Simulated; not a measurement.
**BaB2Ir2: a trial structure relaxed**

Where does BaB2Ir2 go from the start given, EuMn2P2 type (P-3m1, No. 164)?

Method: DFT PBE, scalar-relativistic, plane waves, PAW.

## Step 1: The system as given

Symmetry: P-3m1, No. 164, trigonal system. Conventional cell: a = 3.988 Å, b = 3.988 Å, c = 6.771 Å, α = 90.00°, β = 90.00°, γ = 120.00°. Ba (site symmetry -3m) is surrounded by 6 Ir at 2.90 Å. B (site symmetry 3m) is surrounded by 4 Ir at 2.44 Å. Ir (site symmetry 3m) has 4 B at 2.44 Å in its first shell of neighbours.

As a file:

```
CELL_PARAMETERS angstrom
3.98824 0.00000 0.00000
-1.99412 3.45392 0.00000
0.00000 0.00000 6.77125
ATOMIC_POSITIONS crystal
Ba 0.00000 0.00000 0.00000
B 0.33333 0.66667 0.62000
B 0.66667 0.33333 0.38000
Ir 0.33333 0.66667 0.26000
Ir 0.66667 0.33333 0.74000
```

## Step 2: Probe: one point at the start

input.yaml reads:

```yaml
crystal:
  lattice:
    - [3.9882422162, 0.0, 0.0]
    - [-1.9941211081, 3.4539190756, 0.0]
    - [0.0, 0.0, 6.7712539878]
  atoms:
    - { symbol: Ba, position: [0.0, 0.0, 0.0] }
    - { symbol: B, position: [0.3333333333, 0.6666666667, 0.62] }
    - { symbol: B, position: [0.6666666667, 0.3333333333, 0.38] }
    - { symbol: Ir, position: [0.3333333333, 0.6666666667, 0.26] }
    - { symbol: Ir, position: [0.6666666667, 0.3333333333, 0.74] }
basis:
  ecutwfc: 420
kpoints:
  mp_grid: { grid: [6, 6, 4] }
hamiltonian:
  xc: pbe
scf:
  occupations: { method: gaussian, width: 0.1 }
  lower_state_search: "off"
output:
  forces: true
  stress: true
  eigenvalues: true
```

Command:

```bash
$ dft run input.yaml --threads 1 --pin off --max-ram 2560MiB --backend cpu --events-out ev --progress --plain --runs-dir out
```

Output (excerpt; [...] marks lines left out):

```text
Warning: RAYON_NUM_THREADS=1 ignored (pool sized by the plan → 1); use --threads N
[...]
Pseudopotentials: kind: paw
Pseudopotential: Ba, paw, valence charge 10, recommended cutoff 420 eV (normal), Ba.paw
Pseudopotential: B, paw, valence charge 3, recommended cutoff 420 eV (normal), B.paw
Pseudopotential: Ir, paw, valence charge 17, recommended cutoff 420 eV (normal), Ir.paw
Functional definition: PBE
[...]
Crystal: 5 atoms, lattice volume = 93.274 Å³
Basis set: ecut = 420 eV, 1823 PW (Γ), exchange–correlation on 54×54×96 points (8 copies of the dense FFT grid, shifted against one another)
Bands: 30, of which v1, the nominal top of the filled ones, is band 25 counted from 1 (24 counted from 0)
Symmetry: 12 space group operations
Space group: P-3m1 (ITA 164), of the structure as read, at distance tolerance 4.5e-5 Å
k-points: 24 of 144
[...]
SCF iter   1: F=—  HF=-30127.680495 eV  |F-HF|=—  |Δ(HF+E_count)|=         —  Δρ=8.49e-3  dr2=1.53e-1  ethr=1.77e-3  ⟨swp⟩=5.9  Hψ=3085  notcnv=0
[...]
SCF iter   7: F=-30127.661890 eV  HF=-30127.661890 eV  |F-HF|=6.13e-8  |Δ(HF+E_count)|=   9.76e-8  Δρ=5.78e-6  dr2=8.98e-8  ethr=2.00e-10  ⟨swp⟩=8.1  Hψ=3411  notcnv=0
[...]
SCF converged after 7 iterations
Free energy (F): -30127.661890 eV
[...]
E sigma→0 (E₀):  -30127.652020 eV
Entropy (-TS):   -0.019740 eV (-3.948 meV/atom)
Fermi energy:    12.276173 eV
[...]
--- Forces (eV/Å), atoms counted from 1 ---
  atom   1  Ba     0.00000000    -0.00000000     0.00000000
  atom   2  B     -0.00000000     0.00000000     0.32770950
  atom   3  B      0.00000000    -0.00000000    -0.32770950
  atom   4  Ir     0.00000000     0.00000000     5.01573031
  atom   5  Ir    -0.00000000    -0.00000000    -5.01573031
[...]
--- Stress (GPa, compression-positive) ---
      -14.918316       0.000000      -0.000000
        0.000000     -14.918316      -0.000000
       -0.000000      -0.000000     -13.359542
  P = ⅓ Tr σ = -14.3987 GPa (-143.987 kbar)
--- Band table (eV; the first three rows and the last of 24) ---
[...]
```

Run time: 4.1 s. Hardware: 1 thread of Arm Neoverse V2, shared host; peak memory 0.37 GiB.

Read-out: pressure -14.4 GPa, largest force 5.02 eV/Å, gap on this mesh none (metal). With stress or forces this large, a rough relaxation on a coarse mesh goes ahead of the careful one.

## Step 3: Coarse relaxation

Changes to input.yaml since step 2:

```diff
@@ -24 +24,6 @@
   eigenvalues: true
+relax:
+  adjacent_minimum: "off"
+  f_tol: 0.04
+  max_steps: 70
+  cell: { stress_tol: 0.4 }
```

Command:

```bash
$ dft run input.yaml --threads 1 --pin off --max-ram 2560MiB --backend cpu --events-out ev --progress --plain --runs-dir out
```

Output:

```text
Warning: RAYON_NUM_THREADS=1 ignored (pool sized by the plan → 1); use --threads N
Engine: dft, aarch64-unknown-linux-gnu
[... 5 set-up lines as earlier in the session ...]
  parameter kappa = 0.804
  parameter beta = 0.06672455060314922
  exchange = pbe_x(kappa = kappa, mu = beta*pi^2/3)
  correlation = pbe_c(beta = beta)
Crystal: 5 atoms, lattice volume = 93.274 Å³
Basis set: ecut = 420 eV, 1823 PW (Γ), exchange–correlation on 54×54×96 points (8 copies of the dense FFT grid, shifted against one another)
Bands: 30, of which v1, the nominal top of the filled ones, is band 25 counted from 1 (24 counted from 0)
[... 2 set-up lines as earlier in the session ...]
k-points: 24 of 144
Non-local potential: Ba, projectors of the file, l = 0: 3, l = 1: 2, l = 2: 2, l = 3: 2
Non-local potential: B, projectors of the file, l = 0: 2, l = 1: 2, l = 2: 1
Non-local potential: Ir, projectors of the file, l = 0: 3, l = 1: 2, l = 2: 2, l = 3: 1
PAW form: soft (Blöchl's): semilocal exchange-correlation on the pseudo side does not see the compensation charge
PAW one-centre angular grid: Ba, 194 points (default); XC on 64 Gauss nodes
PAW one-centre angular grid: B, 110 points (default); XC on 64 Gauss nodes
PAW one-centre angular grid: Ir, 590 points (default); XC on 64 Gauss nodes
Initial density: superposition of atomic densities (neutral atoms: chi_scale 0, normalization atom), corrected by the library's trained network
Initial wavefunctions: pseudopotential atomic-orbital guess
Functional: x = pbe(κ = 0.804, μ = 0.2195149727645171), c = pbe(β = 0.06672455060314922)
SCF iter   1: F=—  HF=-30127.680496 eV  |F-HF|=—  |Δ(HF+E_count)|=         —  Δρ=8.49e-3  dr2=1.53e-1  ethr=1.77e-3  ⟨swp⟩=5.9  Hψ=3080  notcnv=0
preconditioner: auto → LDOS  [metal: Δε(μ)=0.050 eV  Ē_g=6.479 eV  σ=0.100 eV  W_gap=0.27  n_scr=22 (ndim 8)  ℏωp=21.7 eV  f_vac=0.012  D(μ)=3.88/eV (n_scr^D=34)  β→1.0]
SCF iter   2: F=—  HF=-30127.668261 eV  |F-HF|=—  |Δ(HF+E_count)|=   1.22e-2  Δρ=4.66e-3  dr2=3.81e-2  ethr=3.05e-4  ⟨swp⟩=2.0  Hψ=1569  notcnv=0  defer=11
SCF iter   3: F=—  HF=-30127.662015 eV  |F-HF|=—  |Δ(HF+E_count)|=   6.25e-3  Δρ=8.30e-4  dr2=1.28e-3  ethr=7.61e-5  ⟨swp⟩=2.0  Hψ=1236  notcnv=0  defer=11
SCF iter   4: F=—  HF=-30127.661876 eV  |F-HF|=—  |Δ(HF+E_count)|=   1.39e-4  Δρ=3.09e-4  dr2=1.58e-4  ethr=2.57e-6  ⟨swp⟩=2.0  Hψ=1290  notcnv=0  defer=11
SCF iter   5: F=—  HF=-30127.661860 eV  |F-HF|=—  |Δ(HF+E_count)|=   1.58e-5  Δρ=9.74e-5  dr2=8.85e-6  ethr=3.17e-7  ⟨swp⟩=2.0  Hψ=1156  notcnv=0  defer=11
SCF iter   6: F=—  HF=-30127.661890 eV  |F-HF|=—  |Δ(HF+E_count)|=   3.04e-5  Δρ=2.18e-5  dr2=8.47e-7  ethr=1.77e-8  ⟨swp⟩=2.0  Hψ=1232  notcnv=0  defer=11
SCF iter   7: F=-30127.661890 eV  HF=-30127.661890 eV  |F-HF|=6.10e-8  |Δ(HF+E_count)|=   9.80e-8  Δρ=5.76e-6  dr2=8.95e-8  ethr=2.00e-10  ⟨swp⟩=8.0  Hψ=3413  notcnv=0
SCF 1 converged in 7 iterations: F = -30127.661890 eV  dr2 = 8.95e-8
relax step   1: F+E_penalty+E_count = -30127.66189023 eV  Δ(F+E_penalty+E_count) = +0.000e0 eV  max|allowed force component| = 5.016e0 eV/Å  Δτ_max = 0.0000 Å  P = -14.399 GPa  Ω = 93.274 Å³  (7 SCF iters, dr2 threshold 1.00e-7 eV, accepted)
Crystal: 5 atoms, lattice volume = 89.085 Å³
Basis set: ecut = 420 eV, 1775 PW (Γ), exchange–correlation on 54×54×96 points (8 copies of the dense FFT grid, shifted against one another)
Initial density: handed on by an earlier stage of this run
Initial wavefunctions: those handed on with the density
iter 1 solved again at ethr=9.39e-4 eV; its pass at ethr=3.10e-3 eV (dr2=4.69e-1 eV) is discarded
SCF iter   1: F=—  HF=-30129.861975 eV  |F-HF|=—  |Δ(HF+E_count)|=         —  Δρ=2.33e-2  dr2=4.74e-1  ethr=9.39e-4  ⟨swp⟩=1.3  Hψ=3809  notcnv=0
preconditioner: auto → Kerker (q_TF=auto, 2.478 Å⁻¹)  [metal: Δε(μ)=0.013 eV  Ē_g=6.828 eV  σ=0.100 eV  W_gap=0.07  n_scr=22 (ndim 8)  ℏωp=22.3 eV  f_vac=0.002  D(μ)=3.21/eV (n_scr^D=22)]
SCF iter   2: F=—  HF=-30129.780388 eV  |F-HF|=—  |Δ(HF+E_count)|=   8.16e-2  Δρ=1.15e-2  dr2=1.10e-1  ethr=9.39e-4  ⟨swp⟩=2.0  Hψ=1205  notcnv=0
SCF iter   3: F=—  HF=-30129.754874 eV  |F-HF|=—  |Δ(HF+E_count)|=   2.55e-2  Δρ=1.65e-3  dr2=3.27e-3  ethr=2.21e-4  ⟨swp⟩=2.0  Hψ=1266  notcnv=0
SCF iter   4: F=—  HF=-30129.754264 eV  |F-HF|=—  |Δ(HF+E_count)|=   6.10e-4  Δρ=4.30e-4  dr2=2.96e-4  ethr=6.55e-6  ⟨swp⟩=2.2  Hψ=1347  notcnv=0
SCF iter   5: F=—  HF=-30129.754323 eV  |F-HF|=—  |Δ(HF+E_count)|=   5.96e-5  Δρ=1.37e-4  dr2=3.54e-5  ethr=5.92e-7  ⟨swp⟩=2.3  Hψ=1092  notcnv=0
SCF iter   6: F=—  HF=-30129.754345 eV  |F-HF|=—  |Δ(HF+E_count)|=   2.14e-5  Δρ=3.97e-5  dr2=2.55e-6  ethr=7.08e-8  ⟨swp⟩=2.0  Hψ=1113  notcnv=0
SCF iter   7: F=-30129.754347 eV  HF=-30129.754347 eV  |F-HF|=3.49e-8  |Δ(HF+E_count)|=   2.59e-6  Δρ=1.23e-5  dr2=3.29e-7  ethr=1.00e-9  ⟨swp⟩=7.0  Hψ=3508  notcnv=0
SCF 2 converged in 7 iterations: F = -30129.754347 eV  dr2 = 3.29e-7
relax step   2: F+E_penalty+E_count = -30129.75434709 eV  Δ(F+E_penalty+E_count) = -2.092e0 eV  max|allowed force component| = 3.887e0 eV/Å  Δτ_max = 0.1950 Å  P = -9.394 GPa  Ω = 89.085 Å³  energy of the carried Pulay correction = +1.582e-3 eV  (7 SCF iters, dr2 threshold 5.00e-7 eV, accepted)
Crystal: 5 atoms, lattice volume = 86.520 Å³
Basis set: ecut = 420 eV, 1691 PW (Γ), exchange–correlation on 54×54×96 points (8 copies of the dense FFT grid, shifted against one another)
iter 1 solved again at ethr=9.64e-4 eV; its pass at ethr=3.10e-3 eV (dr2=4.82e-1 eV) is discarded
SCF iter   1: F=—  HF=-30131.305364 eV  |F-HF|=—  |Δ(HF+E_count)|=         —  Δρ=2.45e-2  dr2=4.84e-1  ethr=9.64e-4  ⟨swp⟩=1.7  Hψ=4288  notcnv=0
preconditioner: auto → Kerker (q_TF=auto, 2.490 Å⁻¹)  [metal: Δε(μ)=0.066 eV  Ē_g=7.177 eV  σ=0.100 eV  W_gap=0.33  n_scr=22 (ndim 8)  ℏωp=22.6 eV  f_vac=0.000  D(μ)=2.04/eV (n_scr^D=10)]
SCF iter   2: F=—  HF=-30131.214256 eV  |F-HF|=—  |Δ(HF+E_count)|=   9.11e-2  Δρ=1.23e-2  dr2=1.19e-1  ethr=9.64e-4  ⟨swp⟩=2.0  Hψ=1016  notcnv=0
SCF iter   3: F=—  HF=-30131.184298 eV  |F-HF|=—  |Δ(HF+E_count)|=   3.00e-2  Δρ=1.70e-3  dr2=3.32e-3  ethr=2.39e-4  ⟨swp⟩=2.0  Hψ=1323  notcnv=0
SCF iter   4: F=—  HF=-30131.183565 eV  |F-HF|=—  |Δ(HF+E_count)|=   7.33e-4  Δρ=4.37e-4  dr2=2.49e-4  ethr=6.65e-6  ⟨swp⟩=2.5  Hψ=1384  notcnv=0
SCF iter   5: F=—  HF=-30131.183613 eV  |F-HF|=—  |Δ(HF+E_count)|=   4.78e-5  Δρ=1.40e-4  dr2=2.96e-5  ethr=4.99e-7  ⟨swp⟩=2.5  Hψ=1203  notcnv=0
SCF iter   6: F=—  HF=-30131.183627 eV  |F-HF|=—  |Δ(HF+E_count)|=   1.48e-5  Δρ=3.66e-5  dr2=1.35e-6  ethr=5.92e-8  ⟨swp⟩=2.0  Hψ=1198  notcnv=0
SCF iter   7: F=-30131.183629 eV  HF=-30131.183629 eV  |F-HF|=2.79e-8  |Δ(HF+E_count)|=   1.63e-6  Δρ=8.31e-6  dr2=1.55e-7  ethr=1.00e-9  ⟨swp⟩=7.3  Hψ=3487  notcnv=0
SCF 3 converged in 7 iterations: F = -30131.183629 eV  dr2 = 1.55e-7
relax step   3: F+E_penalty+E_count = -30131.18362892 eV  Δ(F+E_penalty+E_count) = -1.429e0 eV  max|allowed force component| = 2.141e0 eV/Å  Δτ_max = 0.1949 Å  P = -2.339 GPa  Ω = 86.520 Å³  energy of the carried Pulay correction = +2.586e-3 eV  (7 SCF iters, dr2 threshold 5.00e-7 eV, accepted)
[... 12 lines left out ...]
relax step   4: F+E_penalty+E_count = -30132.24478145 eV  Δ(F+E_penalty+E_count) = -1.061e0 eV  max|allowed force component| = 1.453e0 eV/Å  Δτ_max = 0.1950 Å  P = -0.896 GPa  Ω = 87.050 Å³  energy of the carried Pulay correction = +2.377e-3 eV  (7 SCF iters, dr2 threshold 5.00e-7 eV, accepted)
[... 12 lines left out ...]
relax step   5: F+E_penalty+E_count = -30132.81723715 eV  Δ(F+E_penalty+E_count) = -5.725e-1 eV  max|allowed force component| = 6.393e-1 eV/Å  Δτ_max = 0.1980 Å  P = -1.169 GPa  Ω = 85.391 Å³  energy of the carried Pulay correction = +3.038e-3 eV  (7 SCF iters, dr2 threshold 5.00e-7 eV, accepted)
[... 12 lines left out ...]
relax step   6: F+E_penalty+E_count = -30132.90597021 eV  Δ(F+E_penalty+E_count) = -8.873e-2 eV  max|allowed force component| = 1.919e-1 eV/Å  Δτ_max = 0.0324 Å  P = +1.831 GPa  Ω = 83.333 Å³  energy of the carried Pulay correction = +3.876e-3 eV  (7 SCF iters, dr2 threshold 5.00e-7 eV, accepted)
[... 11 lines left out ...]
relax step   7: F+E_penalty+E_count = -30132.91722964 eV  Δ(F+E_penalty+E_count) = -1.126e-2 eV  max|allowed force component| = 3.973e-2 eV/Å  Δτ_max = 0.0109 Å  P = -0.162 GPa  Ω = 84.386 Å³  energy of the carried Pulay correction = +3.445e-3 eV  (6 SCF iters, dr2 threshold 5.00e-7 eV, accepted)
Basis set: ecut = 420 eV, 1645 PW (Γ), exchange–correlation on 50×50×100 points (8 copies of the dense FFT grid, shifted against one another)
Initial wavefunctions: pseudopotential atomic-orbital guess (no wavefunctions were taken with the density)
iter 1 solved again at ethr=2.12e-6 eV; its pass at ethr=3.10e-3 eV (dr2=1.06e-3 eV) is discarded
SCF iter   1: F=—  HF=-30132.915590 eV  |F-HF|=—  |Δ(HF+E_count)|=         —  Δρ=4.81e-4  dr2=1.76e-5  ethr=2.12e-6  ⟨swp⟩=3.5  Hψ=5148  notcnv=0
preconditioner: auto → Resta (q_TF=auto, 2.500 Å⁻¹)  ε∞=10.0  [insulator: Δε(μ)=0.110 eV  Ē_g=7.642 eV  σ=0.100 eV  W_gap=0.53  n_scr=22 (ndim 8)  ℏωp=22.9 eV  f_vac=0.000  D(μ)=2.60/eV (n_scr^D=22)  ε∞_Penn≈10.0]
SCF iter   2: F=—  HF=-30132.915824 eV  |F-HF|=—  |Δ(HF+E_count)|=   2.34e-4  Δρ=2.46e-4  dr2=4.52e-6  ethr=3.52e-8  ⟨swp⟩=2.5  Hψ=1172  notcnv=0
SCF iter   3: F=—  HF=-30132.915913 eV  |F-HF|=—  |Δ(HF+E_count)|=   8.92e-5  Δρ=1.11e-5  dr2=3.80e-8  ethr=9.04e-9  ⟨swp⟩=2.0  Hψ=1307  notcnv=0
iter 4 did not close the SCF: its close was put off for the readings that it lacked (scf_convergence_deferred on its scf_iter line)
SCF iter   4: F=-30132.915913 eV  HF=-30132.915913 eV  |F-HF|=1.30e-9  |Δ(HF+E_count)|=   7.49e-8  Δρ=2.42e-6  dr2=1.94e-9  ethr=7.60e-11  ⟨swp⟩=2.9  Hψ=1353  notcnv=0
iter 5 did not close the SCF: its close was put off for the readings that it lacked (scf_convergence_deferred on its scf_iter line)
SCF iter   5: F=-30132.915913 eV  HF=-30132.915913 eV  |F-HF|=1.13e-10  |Δ(HF+E_count)|=   1.54e-9  Δρ=4.51e-7  dr2=1.75e-10  ethr=3.88e-12  ⟨swp⟩=2.0  Hψ=1281  notcnv=0
SCF iter   6: F=-30132.915913 eV  HF=-30132.915913 eV  |F-HF|=3.64e-12  |Δ(HF+E_count)|=  1.27e-10  Δρ=1.11e-7  dr2=2.12e-11  ethr=1.00e-12  ⟨swp⟩=3.3  Hψ=2310  notcnv=0
SCF 8 converged in 6 iterations: F = -30132.915913 eV  dr2 = 2.12e-11
relax step   8: F+E_penalty+E_count = -30132.91591329 eV  Δ(F+E_penalty+E_count) = +1.316e-3 eV  max|allowed force component| = 3.924e-2 eV/Å  Δτ_max = 0.0000 Å  P = -0.123 GPa  Ω = 84.386 Å³  stress off target by 1.75e-1 GPa  SCF on the basis re-selected at this cell (its energy is not comparable with the rows above)  (6 SCF iters)
basis re-selected at this cell: Δ(F+E_penalty+E_count) = +1.316e-3 eV, ΔP = +0.039 GPa vs the last step (what re-selecting the basis moved, of the pressure what is left beyond the Pulay correction that the steps carried, after the strain that the cell walked since its last selection, with what the two solves' SCF thresholds leave and, on support functions, any second-order correction that the steps lacked; it is no measure of the basis error at this ecutwfc). The dense FFT grid was sized anew with the basis: this SCF ran on 25×25×50 points, the steps before it on 27×27×48, so part of this shift can come from that change (see relax.cell in the input reference). This SCF's stress stands 1.75e-1 GPa from its target on what of the cell is left free (relax.cell.stress_tol is 4.00e-1 GPa) and its largest allowed force component is 3.92e-2 eV/Å (relax.f_tol is 4.00e-2 eV/Å): within both
SCF converged after 6 iterations
Free energy (F): -30132.915913 eV
Harris-Foulkes:  -30132.915913 eV  (|F-HF|=3.64e-12)
Internal energy: -30132.902926 eV  (E = F + TS)
E sigma→0 (E₀):  -30132.909420 eV
Entropy (-TS):   -0.012987 eV (-2.597 meV/atom)
Fermi energy:    14.470695 eV
--- Per-component energies (eV) ---
  E_band       = -466.289160
  E_kinetic    = 1507.374786
  E_local      = -4860.827760  (includes V_loc(G=0)·N_el)
  E_nonlocal   = 229.240194
  E_hartree    = 1987.476608
  E_xc         = -767.314463
  E_vxc        = -810.875379  (∫ρ·V_xc dr)
  E_paw        = -23830.620037  (= ΣΔE_a)
  E_vpaw       = -506.154509  (= ΣTr[D̂ρ^β])
  E_aug_tail   = 0.000112  (compensation charges beyond the density's cutoff)
  E_ewald      = -4398.232365
  E_smearing   = -0.012987  (= −TS)
  E_closure    = 0.000000  (closes the sum)
  Σ components = -30132.915913   (vs F -30132.915913, Δ=0.00e0)
--- Forces (eV/Å), atoms counted from 1 ---
  atom   1  Ba    -0.00000000     0.00000000     0.00000000
  atom   2  B     -0.00000000     0.00000000     0.02454040
  atom   3  B      0.00000000    -0.00000000    -0.02454040
  atom   4  Ir     0.00000000    -0.00000000    -0.03923829
  atom   5  Ir     0.00000000     0.00000000     0.03923829
  max |Σ_I F_I| component: 6.48e-17 eV/Å
--- Stress (GPa, compression-positive) ---
       -0.175280      -0.000000      -0.000000
       -0.000000      -0.175280       0.000000
       -0.000000       0.000000      -0.018413
  P = ⅓ Tr σ = -0.1230 GPa (-1.230 kbar)
--- Band table (eV; the first three rows and the last of 24) ---
  k-point 0: bands = ["-77.5960", "-77.5814", "-34.5923", "-34.5923", "-34.5235", "-34.5235", "-34.4568", "-34.3091", "-13.3835", "1.1803", "2.3045", "2.3045", "4.0414", "6.1374", "9.2955", "9.2955", "9.4868", "9.4868", "11.5325", "11.5559", "11.9764", "11.9764", "12.1573", "13.7308", "13.7308", "15.5613", "17.4712", "17.4712", "18.7619", "20.2690"]
  k-point 1: bands = ["-77.5960", "-77.5814", "-34.5923", "-34.5923", "-34.5235", "-34.5235", "-34.4568", "-34.3091", "-13.3834", "1.1279", "2.3041", "2.3041", "4.2687", "5.9838", "9.2834", "9.2834", "9.5071", "9.5071", "10.5752", "12.0020", "12.0020", "12.0372", "12.8358", "13.6571", "13.6571", "15.2681", "17.4903", "17.4903", "19.0089", "20.3413"]
  k-point 2: bands = ["-77.5960", "-77.5814", "-34.5923", "-34.5923", "-34.5235", "-34.5235", "-34.4568", "-34.3091", "-13.3832", "1.0792", "2.3037", "2.3037", "4.5505", "5.7695", "9.2728", "9.2728", "9.5259", "9.5259", "10.1933", "12.0290", "12.0290", "12.0573", "13.5179", "13.5838", "13.5838", "14.8685", "17.5024", "17.5024", "19.4274", "20.4214"]
  k-point 23: bands = ["-77.5882", "-77.5882", "-34.6250", "-34.5981", "-34.5981", "-34.5255", "-34.3580", "-34.3580", "-13.0141", "0.7696", "0.7696", "1.8489", "6.7397", "6.7397", "9.6233", "9.6233", "10.2375", "10.9590", "10.9590", "11.2164", "11.3073", "12.2680", "12.8435", "13.0588", "13.0588", "15.2425", "15.2425", "16.7026", "16.7078", "16.7078"]
--- Relaxed structure (7 steps of the walk, 7 accepted, 1 SCFs on fresh bases) ---
  F+E_penalty+E_count = -30132.91591329 eV   max|allowed force component| = 3.924e-2 eV/Å   (the final SCF, on the basis selected at the relaxed cell)
  cell:  # Å, volume = 84.3861 Å³
    - [3.624988238467897, 2.1398636288453366e-33, 5.9464585070456385e-19]
    - [-1.8124941192339485, 3.1393319029330016, -2.9732292535228867e-19]
    - [1.009592163585296e-18, -1.4042303773460718e-32, 7.41526887394087]
  atoms:
    - { symbol: Ba, position: [2.182727336098372e-34, -1.477658926239999e-34, 4.303981869372932e-18] }
    - { symbol: B, position: [0.33333333333333337, 0.6666666666666667, 0.6671543959305292] }
    - { symbol: B, position: [0.6666666666666665, 0.33333333333333337, 0.332845604069471] }
    - { symbol: Ir, position: [0.33333333333333337, 0.6666666666666667, 0.36622897842524316] }
    - { symbol: Ir, position: [0.6666666666666665, 0.33333333333333337, 0.633771021574757] }
```

Run time: 39 s. Hardware: 1 thread of Arm Neoverse V2, shared host; peak memory 0.39 GiB.

Relaxation path:

```
step  energy from step 1 (eV/cell)  largest force component (eV/Å)  pressure (GPa)  volume (Å³)
   1                        0.0000                          5.0157          -14.40        93.27
   2                       -2.0925                          3.8872           -9.39        89.09
   3                       -3.5217                          2.1411           -2.34        86.52
   4                       -4.5829                          1.4530           -0.90        87.05
   5                       -5.1553                          0.6393           -1.17        85.39
   6                       -5.2441                          0.1919            1.83        83.33
   7                       -5.2553                          0.0397           -0.16        84.39
   8                       -5.2540                          0.0392           -0.12        84.39
```

Step 1 is the start. Step 8 repeats the geometry before it on a plane-wave basis chosen anew for that cell, so its energy need not be comparable with the rows above.

|  | before | after | change |
| --- | --- | --- | --- |
| a (Å) | 3.988 | 3.625 | -9.1 % |
| b (Å) | 3.988 | 3.625 | -9.1 % |
| c (Å) | 6.771 | 7.415 | +9.5 % |
| volume (Å³/atom) | 18.65 | 16.88 | -9.5 % |
| shortest distance (Å) | 2.438 | 2.107 | -13.5 % |
| space group (0.01 Å) | P-3m1 | P-3m1 | same |

The run keeps the 12 symmetry operations of the start, so it could not have lowered the symmetry.

(Part 1 of 2 ends here.)
